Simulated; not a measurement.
# Y: from a guess to a relaxed structure, part 3 of 3

Aim: relax a trial structure of Y and see where it ends.

DFT PBE, scalar-relativistic, plane waves, PAW. Earlier steps stand in the parts before.

## Step 4: Full relaxation

The end of the coarse run is the new start.

input.yaml reads:

```yaml
crystal:
  lattice:
    - [6.5520806765, 0.0, 0.0]
    - [-3.2760403383, 5.6742683135, 0.0]
    - [0.0, 0.0, 23.8]
  atoms:
    - { symbol: "Y", position: [0.5, 0.0, 0.2941176471] }
    - { symbol: "Y", position: [0.0, 0.5, 0.2941176471] }
    - { symbol: "Y", position: [0.5, 0.5, 0.2941176471] }
  periodic: [true, true, false]
basis:
  ecutwfc: 420
kpoints:
  mp_grid: { grid: [12, 12, 1] }
hamiltonian:
  xc: pbe
scf:
  occupations: { method: gaussian, width: 0.1 }
output:
  forces: true
  stress: true
  eigenvalues: true
relax:
  adjacent_minimum: "off"
  f_tol: 0.01
  max_steps: 80
  cell: { stress_2d_tol: 0.02 }
```

The run is started by

```
dft run input.yaml --threads 1 --pin off --max-ram 2560MiB --backend cpu --events-out ev --progress --plain --runs-dir out
```

The log of the run, shortened:

```text
Warning: RAYON_NUM_THREADS=1 ignored (pool sized by the plan → 1); use --threads N
[...]
Pseudopotentials: kind: paw
Pseudopotential: Y, paw, valence charge 11, recommended cutoff 420 eV (normal), Y.paw
Functional definition: PBE
[...]
Crystal: 3 atoms, lattice volume = 884.843 Å³
Basis set: ecut = 420 eV, 17191 PW (Γ), exchange–correlation on 90×90×320 points (8 copies of the dense FFT grid, shifted against one another)
[...]
  cell:  # Å, volume = 898.2854 Å³
    - [6.601663467610943, 2.9086178768669853e-11, 9.86306824534984e-100]
    - [-3.3008317338306608, 5.717208270172201, -1.3811244937920508e-99]
    - [3.5826943505475006e-99, -3.7244822720006665e-99, 23.8]
  atoms:
    - { symbol: Y, position: [0.5, 1.9160329845310322e-100, 0.2941176471] }
    - { symbol: Y, position: [-6.381473198198637e-101, 0.5, 0.2941176471] }
    - { symbol: Y, position: [0.49999999999999994, 0.5, 0.2941176471] }
```

Run time: 3.8 min. Hardware: 1 thread of Intel Xeon at 2.50GHz (Skylake/Cascade Lake), shared host; peak memory 0.91 GiB.

Step by step:

```
step  energy from step 1 (eV/cell)  largest force component (eV/Å)  area (Å²)
   1                        0.0000                          0.0000     37.178
   2                       -0.0021                          0.0000     37.398
   3                       -0.0034                          0.0000     37.743
   4                       -0.0034                          0.0000     37.743
```

Step 1 is the start. The plane-wave basis is chosen anew at step 4, where the geometry repeats and the energy can jump.

```
                                                 before            after
                                 a (Å)            6.552            6.602
                                 b (Å)            6.552            6.602
                                 γ (°)            120.0            120.0
                        area (Å²/atom)            12.39            12.58
thickness between outermost nuclei (Å)             0.00             0.00
                 shortest distance (Å)            3.276            3.301
                           layer group  p6/mmm (No. 80)  p6/mmm (No. 80)
```

## Step 5: Outcome

This closing draws on all 3 parts. Changes of volume or cell count from the first structure of part 1.

| quantity | value |
| --- | --- |
| symmetry at the end (tolerance 0.05 Å) | layer group p6/mmm (No. 80) |
| relaxed cell | a = 6.602 Å, b = 6.602 Å, γ = 120.0° |
| area | 12.58 Å²/atom |
| thickness between outermost nuclei | 0.00 Å |
| energy over the standard state | +2.09 eV/atom |
| gap on the mesh | none (metal) |

**Reading.** The layer group p6/mmm (No. 80) is kept, and the area per atom grows by 27.3 % from the first guess. It lies above the element's standard state, so it is metastable at best. No finished test with a distortion of lower symmetry is shown, so the end may be a saddle point. The last relaxation has no spin, and with this many d or unpaired electrons a magnetic state may lie lower.
